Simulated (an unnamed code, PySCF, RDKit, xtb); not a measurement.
# Al2Cl4F2: ranking a sample of isomers, part 2 of 2

A sample of isomers of Al2Cl4F2 is drawn. Aim: find which of them has the lowest free energy at 298.15 K, then its properties. The sample is small against all isomers, and the most stable one of this formula need not be in it. One structure proposed beforehand is put among the starts (marked given), to see whether the search confirms or beats it.

xtb, the unnamed code and PySCF; isolated molecules.

### 10 c905b at MP2/def2-TZVPP

input.yaml

```yaml
crystal:
  periodic: [false, false, false]
  atoms:
    - symbol: Al
      position_ang: [-1.096165, 1.910590, -1.717099]
    - symbol: Al
      position_ang: [1.121773, 0.134818, -2.570903]
    - symbol: Cl
      position_ang: [-2.495474, 2.561588, -3.099270]
    - symbol: Cl
      position_ang: [-0.922041, -0.357757, -1.656832]
    - symbol: Cl
      position_ang: [1.181865, -0.429839, -4.569618]
    - symbol: Cl
      position_ang: [2.648292, -0.235278, -1.211940]
    - symbol: F
      position_ang: [-0.988962, 2.508257, -0.182386]
    - symbol: F
      position_ang: [0.566523, 1.860585, -2.434196]
basis:
  gaussian:
    orbitals: def2-TZVPP
correlation:
  method: mp2
  frozen_orbitals: {Al: 5, Cl: 5, F: 1}
```

Started as:

```bash
$ dft run input.yaml --threads 2 --pin off --max-ram 6090MiB --events-out events.jsonl --progress --plain --runs-dir runs
```

What it wrote:

```text
Warning: RAYON_NUM_THREADS=2 ignored (pool sized by the plan → 2); use --threads N
Functional definition: HF
  name "HF"
  exchange = exact_x
  correlation = 0
1917 factors; integrals over basis functions are off by at most 1.0e-3 eV
mean field evaluation 1: about -68606.5874 eV, gradient 4.2e1 eV
mean field evaluation 2: about -68606.8822 eV, gradient 4.3e1 eV
mean field evaluation 4: about -68610.4403 eV, gradient 2.5e0 eV
mean field evaluation 8: about -68610.4982 eV, gradient 2.6e-1 eV
mean field -68610.49853146 eV, -2521.3893151650 hartree, gradient 5.7e-6 eV, S^2 0.000000; 0 other end points of the search recorded, 0 dependent functions left out
32 core orbitals not correlated: weight in the atoms' cores, before any rotation towards them, 1.000 or more for the frozen orbitals, at most 0.000 for the correlated occupied ones
reference -68610.49853146 eV, -2521.3893151650 hartree; 24, 24 occupied and 258, 258 virtual orbitals, 1917 factors
second order -38.00924980 eV of doubles, -0.00000000 eV of singles
Total energy: -68648.50778126 eV, -2522.7861293315 hartree
```

It took 20 s on 2 threads of AMD EPYC 7R43 (Zen 3), shared host; peak memory 1.1 GiB.

### 11 c093a at CCSD(T)/def2-SVP

input.yaml

```yaml
crystal:
  periodic: [false, false, false]
  atoms:
    - {symbol: Al, position_ang: [0.884119, -1.200173, 0.540485]}
    - {symbol: Al, position_ang: [-0.884289, 1.200085, -0.540482]}
    - {symbol: Cl, position_ang: [0.093509, -3.104406, 0.773559]}
    - {symbol: Cl, position_ang: [0.432140, -0.368139, -1.525129]}
    - {symbol: Cl, position_ang: [-0.089207, 3.102589, -0.772770]}
    - {symbol: Cl, position_ang: [-0.435258, 0.366141, 1.524744]}
    - {symbol: F, position_ang: [2.456259, -0.837687, 0.900595]}
    - {symbol: F, position_ang: [-2.457273, 0.841579, -0.901002]}
basis:
  gaussian:
    orbitals: def2-SVP
correlation:
  method: ccsd_t
  frozen_orbitals: {Al: 5, Cl: 5, F: 1}
```

Started as:

```bash
$ dft run input.yaml --threads 2 --pin off --max-ram 6090MiB --events-out events.jsonl --progress --plain --runs-dir runs
```

What it wrote (excerpt; [...] marks lines left out):

```text
Warning: RAYON_NUM_THREADS=2 ignored (pool sized by the plan → 2); use --threads N
[... 2 set-up lines as earlier in the session ...]
[...]
1200 factors; integrals over basis functions are off by at most 6.9e-4 eV
[...]
mean field -68581.29053160 eV, -2520.3159409679 hartree, gradient 2.4e-6 eV, S^2 0.000000; 0 other end points of the search recorded, 0 dependent functions left out
32 core orbitals not correlated: weight in the atoms' cores, before any rotation towards them, 1.000 or more for the frozen orbitals, at most 0.000 for the correlated occupied ones
reference -68581.29053160 eV, -2520.3159409679 hartree; 24, 24 occupied and 80, 80 virtual orbitals, 1200 factors
second order -27.76947719 eV of doubles, -0.00000000 eV of singles
cycle   1  -28.55076422 eV  change   -7.8e-1 eV  update   1.1e-1
[...]
cycle   8  -29.14158031 eV  change    2.8e-5 eV  update   2.6e-5
perturbative correction -0.53423445 eV, -0.0196327540 hartree
Total energy: -68610.96634636 eV, -2521.4065070454 hartree
```

Run time: 38 s. Hardware: 2 threads of AMD EPYC 7R43 (Zen 3), shared host; peak memory 0.74 GiB.

### 12 Putting it together

Energies in kcal/mol from c905b; G adds the thermal terms to the CCSD(T)/def2-SVP + MP2/def2-TZVPP - MP2/def2-SVP energy. The columns left of the relaxed level are at the tight-binding geometries.

```csv
label,SMILES,spin,GFN2-xTB,HF/STO-3G,r2SCAN-D4/def2-SVP,PBE0-D4/def2-SVP,HF/def2-SVP,MP2/def2-SVP,CCSD(T)/def2-SVP + MP2/def2-TZVPP - MP2/def2-SVP,G,share at equilibrium,T1
c905b,[F][Al]1([Cl])[F][Al]([Cl])([Cl])[Cl]1 ‡,singlet,0.0,0.0,0.0,0.0,0.0,0.0,0.0,0.0,100.0 %,0.010
c535a,[F][Al]1([Cl])[Cl][Al]([F])([Cl])[Cl]1 ‡,singlet,-6.2,17.8,8.3,10.1,13.7,11.0,7.6,8.2,< 0.1 %,0.010
c093a,[F][Al]1([Cl])[Cl][Al]([F])([Cl])[Cl]1 ‡,singlet,-6.6,18.8,8.7,10.0,13.6,11.0,7.6,8.2,< 0.1 %,0.010
```

‡ marks the bonded skeleton alone, with all bonds drawn single: no Lewis structure was assigned that passes a check against the bond lengths.

Lowest found: c905b, `[F][Al]1([Cl])[F][Al]([Cl])([Cl])[Cl]1` ‡, a singlet. Bond lengths: Al1–Cl3 2.072 Å, Al1–Cl4 2.276 Å, Al2–Cl4 2.292 Å, Al2–Cl5 2.078 Å, Al2–Cl6 2.077 Å, Al1–F7 1.650 Å, Al1–F8 1.811 Å, Al2–F8 1.818 Å. Some angles: Cl3–Al1–Cl4 112.5°, Cl3–Al1–F7 123.4°, Cl3–Al1–F8 111.4°, Cl4–Al1–F7 109.3°, Cl4–Al1–F8 85.0°, F7–Al1–F8 108.6°, Al1–Cl4–Al2 81.0°, Cl4–Al2–Cl5 110.5°, Cl4–Al2–Cl6 110.9°, Cl4–Al2–F8 84.4°.

```xyz
8

Al   -1.0962    1.9106   -1.7171
Al    1.1218    0.1348   -2.5709
Cl   -2.4955    2.5616   -3.0993
Cl   -0.9220   -0.3578   -1.6568
Cl    1.1819   -0.4298   -4.5696
Cl    2.6483   -0.2353   -1.2119
F    -0.9890    2.5083   -0.1824
F     0.5665    1.8606   -2.4342
```

‡ marks the bonded skeleton alone, with all bonds drawn single: no Lewis structure was assigned that passes a check against the bond lengths.

### 13 Density, orbitals and dipole (PBE0/def2-SVPD)

input.yaml

```yaml
crystal:
  periodic: [false, false, false]
  atoms:
    - {symbol: Al, position_ang: [-1.096165, 1.910590, -1.717099]}
    - {symbol: Al, position_ang: [1.121773, 0.134818, -2.570903]}
    - {symbol: Cl, position_ang: [-2.495474, 2.561588, -3.099270]}
    - {symbol: Cl, position_ang: [-0.922041, -0.357757, -1.656832]}
    - {symbol: Cl, position_ang: [1.181865, -0.429839, -4.569618]}
    - {symbol: Cl, position_ang: [2.648292, -0.235278, -1.211940]}
    - {symbol: F, position_ang: [-0.988962, 2.508257, -0.182386]}
    - {symbol: F, position_ang: [0.566523, 1.860585, -2.434196]}
basis:
  gaussian:
    orbitals: def2-SVPD
hamiltonian:
  xc: pbe0
output:
  forces: true
  orbitals: {seedname: orbitals}
```

Started as:

```bash
$ dft run input.yaml --threads 2 --pin off --max-ram 6090MiB --events-out events.jsonl --progress --plain --runs-dir runs
```

What it wrote (excerpt; [...] marks lines left out):

```text
Warning: RAYON_NUM_THREADS=2 ignored (pool sized by the plan → 2); use --threads N
[... 2 set-up lines as earlier in the session ...]
[...]
1846 factors; integrals over basis functions are off by at most 4.5e-4 eV
[...]
mean field -68680.92439529 eV, -2523.9774179244 hartree, gradient 4.0e-5 eV, S^2 0.000000; 0 other end points of the search recorded, 0 dependent functions left out
[...]
reference -68680.92444153 eV, -2523.9774196238 hartree; 56, 56 occupied and 146, 146 virtual orbitals, 1846 factors
Total energy: -68680.92444153 eV, -2523.9774196238 hartree
Atom 0 at    -1.096165     1.910590    -1.717099 Å, force     0.024376    -0.117436    -0.112929 eV/Å
Atom 1 at     1.121773     0.134818    -2.570903 Å, force    -0.088450     0.006595     0.041258 eV/Å
Atom 2 at    -2.495474     2.561588    -3.099270 Å, force    -0.143303     0.064772    -0.131031 eV/Å
Atom 3 at    -0.922041    -0.357757    -1.656832 Å, force    -0.015324    -0.027458     0.005862 eV/Å
Atom 4 at     1.181865    -0.429839    -4.569618 Å, force     0.019649    -0.059068    -0.174379 eV/Å
Atom 5 at     2.648292    -0.235278    -1.211940 Å, force     0.144259    -0.041040     0.109571 eV/Å
Atom 6 at    -0.988962     2.508257    -0.182386 Å, force     0.021534     0.106526     0.275274 eV/Å
Atom 7 at     0.566523     1.860585    -2.434196 Å, force     0.037261     0.067108    -0.013625 eV/Å
Dipole moment:    -0.068400    -0.149220    -0.065363 e Å
```

Run time: 14 s. Hardware: 2 threads of AMD EPYC 7R43 (Zen 3), shared host; peak memory 0.77 GiB.

### 14 Electronic excitations (TD-CAM-B3LYP/def2-SVPD)

An in-house driver calls PySCF's response routines at TD-CAM-B3LYP/def2-SVPD; it has no typed input.

What it wrote:

```text
coarse grid: 11920 points
cycle   1  E = -2524.6092500386  dE =  6.523e-01  |g| = 7.892e-01  |ddm| = 4.024e+00
cycle   2  E = -2524.5721392258  dE =  3.711e-02  |g| = 1.003e+00  |ddm| = 2.342e+00
cycle   3  E = -2524.7454303491  dE = -1.733e-01  |g| = 9.086e-02  |ddm| = 9.542e-01
cycle   4  E = -2524.7470205521  dE = -1.590e-03  |g| = 3.277e-02  |ddm| = 1.515e-01
cycle   5  E = -2524.7472566232  dE = -2.361e-04  |g| = 6.695e-03  |ddm| = 4.682e-02
cycle   6  E = -2524.7472642066  dE = -7.583e-06  |g| = 2.934e-03  |ddm| = 8.701e-03
final grid: 93976 points
cycle   7  E = -2525.0187443646  dE = -1.350e-05  |g| = 5.413e-03  |ddm| = 2.628e-02
cycle   8  E = -2525.0187424875  dE =  1.877e-06  |g| = 6.585e-03  |ddm| = 9.826e-03
cycle   9  E = -2525.0187494530  dE = -6.965e-06  |g| = 4.664e-04  |ddm| = 4.568e-03
cycle  10  E = -2525.0187494940  dE = -4.106e-08  |g| = 1.092e-04  |ddm| = 7.150e-04
cycle  11  E = -2525.0187494968  dE = -2.754e-09  |g| = 4.769e-05  |ddm| = 1.961e-04
cycle  12  E = -2525.0187494973  dE = -4.593e-10  |g| = 1.447e-05  |ddm| = 6.519e-05
converged SCF energy = -2525.0187494973

Static polarisability (au): isotropic 92.612, principal 80.276 93.491 104.068

Singlet excitations
state   eV       nm        f      main configurations
  1   7.5046    165.2   0.01360   H->L 0.76, H->L+1 0.14
  2   7.6586    161.9   0.01098   H-1->L 0.73, H-1->L+1 0.10
  3   7.7805    159.4   0.05256   H-2->L 0.70
  4   7.8438    158.1   0.00921   H-3->L 0.73, H-3->L+1 0.09
  5   8.0177    154.6   0.16571   H-4->L 0.71
  6   8.0844    153.4   0.08176   H-5->L 0.71, H-5->L+1 0.11
  7   8.3366    148.7   0.00498   H->L+2 0.78
  8   8.6788    142.9   0.00969   H-1->L+2 0.35, H-6->L 0.27

Triplet excitations (Tamm-Dancoff, eV): 7.1949 7.3483 7.4526
```

The roots found:

```csv
excited state,energy (eV),strength
1,7.505,0.0136
2,7.659,0.0110
3,7.780,0.0526
4,7.844,0.0092
5,8.018,0.1657
6,8.084,0.0818
7,8.337,0.0050
8,8.679,0.0097
```

### 15 NMR shieldings (GIAO PBE0/pcSseg-1)

An in-house driver calls PySCF's response routines at GIAO PBE0/pcSseg-1; it has no typed input.

What it wrote:

```text
coarse grid: 11920 points
cycle   1  E = -2524.5235454734  dE =  7.058e-01  |g| = 8.264e-01  |ddm| = 2.972e+00
cycle   2  E = -2524.3974510236  dE =  1.261e-01  |g| = 1.251e+00  |ddm| = 1.579e+00
cycle   3  E = -2524.6543084776  dE = -2.569e-01  |g| = 1.113e-01  |ddm| = 8.927e-01
cycle   4  E = -2524.6564625492  dE = -2.154e-03  |g| = 3.932e-02  |ddm| = 1.201e-01
cycle   5  E = -2524.6566875948  dE = -2.250e-04  |g| = 8.032e-03  |ddm| = 2.604e-02
cycle   6  E = -2524.6566978620  dE = -1.027e-05  |g| = 3.248e-03  |ddm| = 7.430e-03
cycle   7  E = -2524.6566992150  dE = -1.353e-06  |g| = 8.178e-04  |ddm| = 2.317e-03
final grid: 93976 points
cycle   8  E = -2524.7066506005  dE = -4.150e-05  |g| = 5.228e-03  |ddm| = 1.283e-02
cycle   9  E = -2524.7066510104  dE = -4.099e-07  |g| = 3.527e-03  |ddm| = 6.319e-03
cycle  10  E = -2524.7066529259  dE = -1.915e-06  |g| = 8.302e-04  |ddm| = 3.879e-03
cycle  11  E = -2524.7066530792  dE = -1.534e-07  |g| = 1.456e-04  |ddm| = 8.496e-04
cycle  12  E = -2524.7066530822  dE = -2.995e-09  |g| = 5.004e-05  |ddm| = 1.198e-04
cycle  13  E = -2524.7066530826  dE = -3.893e-10  |g| = 1.191e-05  |ddm| = 4.427e-05
converged SCF energy = -2524.7066530826

GIAO shielding tensors (ppm)
atom      isotropic    diamagn.    paramagn.     s11        s22        s33       span
  0 Al     492.650     793.187    -300.536    425.976    466.740    585.235    159.259
  1 Al     464.832     793.434    -328.602    395.242    426.791    572.462    177.220
  2 Cl     988.927    1147.063    -158.136    931.414    940.487   1094.880    163.465
  3 Cl     881.789    1152.909    -271.120    811.450    901.746    932.170    120.719
  4 Cl     948.892    1146.432    -197.541    885.680    893.286   1067.709    182.029
  5 Cl     948.412    1149.204    -200.792    883.442    893.836   1067.960    184.518
  6 F      345.170     469.876    -124.706    291.691    313.709    430.111    138.420
  7 F      311.385     474.243    -162.858    270.702    317.311    346.141     75.438
```

Isotropic shieldings (absolute, not shifts):

```csv
atoms,shielding (ppm)
Al1,492.7
Al2,464.8
Cl3,988.9
Cl4,881.8
Cl5,948.9
Cl6,948.4
F7,345.2
F8,311.4
```

### 16 The cation at the same geometry (PBE0/def2-SVPD)

input.yaml: that of step 13 with these lines changed.

```diff
@@ -12,8 +12,5 @@
 basis:
-  gaussian:
-    orbitals: def2-SVPD
-hamiltonian:
-  xc: pbe0
-output:
-  forces: true
-  orbitals: {seedname: orbitals}
+  gaussian: {orbitals: def2-SVPD}
+total_charge: 1
+magnetization: {spin_polarized: true, initial_magnetization: 1}
+hamiltonian: {xc: {name: PBE0}}
```

Started as:

```bash
$ dft run input.yaml --threads 2 --pin off --max-ram 6090MiB --events-out events.jsonl --progress --plain --runs-dir runs
```

What it wrote (excerpt; [...] marks lines left out):

```text
Warning: RAYON_NUM_THREADS=2 ignored (pool sized by the plan → 2); use --threads N
[... 2 set-up lines as earlier in the session ...]
[...]
1846 factors; integrals over basis functions are off by at most 4.5e-4 eV
[...]
mean field -68669.40505399 eV, -2523.5540899398 hartree, gradient 8.6e-6 eV, S^2 0.753920; 9 other end points of the search recorded, 0 dependent functions left out
reference -68669.40510524 eV, -2523.5540918230 hartree; 56, 55 occupied and 146, 147 virtual orbitals, 1846 factors
Total energy: -68669.40510524 eV, -2523.5540918230 hartree
```

Wall time 1.8 min (2 threads of AMD EPYC 7R43 (Zen 3), shared host); peak memory 1.2 GiB.

Difference from the parent: 11.52 eV.

### 17 The anion at the same geometry (PBE0/def2-SVPD)

input.yaml: that of step 16 with these lines changed.

```diff
@@ -1 +1,3 @@
+basis:
+  gaussian: {orbitals: def2-SVPD}
 crystal:
@@ -11,6 +13,5 @@
     - {symbol: F, position_ang: [0.566523, 1.860585, -2.434196]}
-basis:
-  gaussian: {orbitals: def2-SVPD}
-total_charge: 1
+total_charge: -1
 magnetization: {spin_polarized: true, initial_magnetization: 1}
-hamiltonian: {xc: {name: PBE0}}
+hamiltonian: {xc: pbe0}
+scf: {lower_state_search: off}
```

Started as:

```bash
$ dft run input.yaml --threads 2 --pin off --max-ram 6090MiB --events-out events.jsonl --progress --plain --runs-dir runs
```

What it wrote (excerpt; [...] marks lines left out):

```text
Warning: RAYON_NUM_THREADS=2 ignored (pool sized by the plan → 2); use --threads N
[... 2 set-up lines as earlier in the session ...]
[...]
1846 factors; integrals over basis functions are off by at most 4.5e-4 eV
[...]
mean field -68681.03542577 eV, -2523.9814982192 hartree, gradient 3.6e-6 eV, S^2 0.751142; 0 other end points of the search recorded, 0 dependent functions left out
reference -68681.03546340 eV, -2523.9814996020 hartree; 57, 56 occupied and 145, 146 virtual orbitals, 1846 factors
Total energy: -68681.03546340 eV, -2523.9814996020 hartree
Checks for a lower state left out: stability, starts, cluster_reference, orbital_swaps, neighbouring_geometries, increment
```

Run time: 16 s. Hardware: 2 threads of AMD EPYC 7R43 (Zen 3), shared host; peak memory 0.82 GiB.

Parent less the species with the added electron: 0.11 eV.

### 18 The triplet at the same geometry (PBE0/def2-SVPD)

input.yaml: that of step 17 with these lines changed.

```diff
@@ -1,3 +1 @@
-basis:
-  gaussian: {orbitals: def2-SVPD}
 crystal:
@@ -13,5 +11,5 @@
     - {symbol: F, position_ang: [0.566523, 1.860585, -2.434196]}
-total_charge: -1
-magnetization: {spin_polarized: true, initial_magnetization: 1}
-hamiltonian: {xc: pbe0}
-scf: {lower_state_search: off}
+basis:
+  gaussian: {orbitals: def2-SVPD}
+magnetization: {spin_polarized: true, initial_magnetization: 2}
+hamiltonian: {xc: {name: PBE0}}
```

Started as:

```bash
$ dft run input.yaml --threads 2 --pin off --max-ram 6090MiB --events-out events.jsonl --progress --plain --runs-dir runs
```

What it wrote (excerpt; [...] marks lines left out):

```text
Warning: RAYON_NUM_THREADS=2 ignored (pool sized by the plan → 2); use --threads N
[... 2 set-up lines as earlier in the session ...]
[...]
1846 factors; integrals over basis functions are off by at most 4.5e-4 eV
[...]
mean field -68673.79455073 eV, -2523.7154009697 hartree, gradient 9.0e-6 eV, S^2 2.005132; 8 other end points of the search recorded, 0 dependent functions left out
reference -68673.79459469 eV, -2523.7154025849 hartree; 57, 55 occupied and 145, 147 virtual orbitals, 1846 factors
Total energy: -68673.79459469 eV, -2523.7154025849 hartree
```

It took 1.7 min on 2 threads of AMD EPYC 7R43 (Zen 3), shared host; peak memory 1.1 GiB.

It lies 7.13 eV above the singlet.

### 19 Summary of results

The summary covers parts 1 to 2.

| quantity | value |
| --- | --- |
| lowest structure found | [F][Al]1([Cl])[F][Al]([Cl])([Cl])[Cl]1 ‡, singlet |
| next finalist | [F][Al]1([Cl])[Cl][Al]([F])([Cl])[Cl]1 ‡, singlet, 8.2 kcal/mol higher in G |
| share at equilibrium, among the finalists | 100.0 % |
| funnel | 61 starts, 41 minima at GFN2-xTB, 13 screening runs, 5 relaxed, 3 ranked |
| dipole moment (PBE0/def2-SVPD) | 0.85 D |
| HOMO energy (PBE0/def2-SVPD) | -9.73 eV |
| LUMO energy (PBE0/def2-SVPD) | -1.35 eV |
| HOMO–LUMO gap (PBE0/def2-SVPD) | 8.37 eV |
| lowest excitation (TD-CAM-B3LYP/def2-SVPD) | 7.50 eV (f = 0.014) |
| strongest of the states computed, same level | 8.02 eV (f = 0.166) |
| lowest triplet excitation, same level, Tamm-Dancoff | 7.19 eV |
| vertical ionisation energy | 11.52 eV |
| vertical electron affinity | 0.11 eV |
| vertical triplet less singlet | +7.13 eV |

**Reading.** The search ends on `[F][Al]1([Cl])[F][Al]([Cl])([Cl])[Cl]1` ‡. Among the finalists first place is clear (8.2 kcal/mol); structures outside the list aren't covered. With 3 minima in the window unscreened, the next finalist need not be the second lowest, and margin and share hold for the finalists alone. HF/STO-3G, r2SCAN-D4/def2-SVP, PBE0-D4/def2-SVP, HF/def2-SVP and MP2/def2-SVP already put its bonding pattern lowest among the structures in one piece; GFN2-xTB favours the singlet [F][Al]1([Cl])[Cl][Al]([F])([Cl])[Cl]1 ‡. 3 minima inside the window were never screened. The search beats the structure proposed beforehand. The search is not exhaustive (a finite list of starts, one conformer a finalist), so a lower isomer can't be ruled out. Only 12 drawn patterns were tried, so whole families of isomers are missing, and the result ranks only the part of this sample that was screened. The lowest isomer need not be the one that is made and kept in a bottle, which depends on barriers.

‡ marks the bonded skeleton alone, with all bonds drawn single: no Lewis structure was assigned that passes a check against the bond lengths.
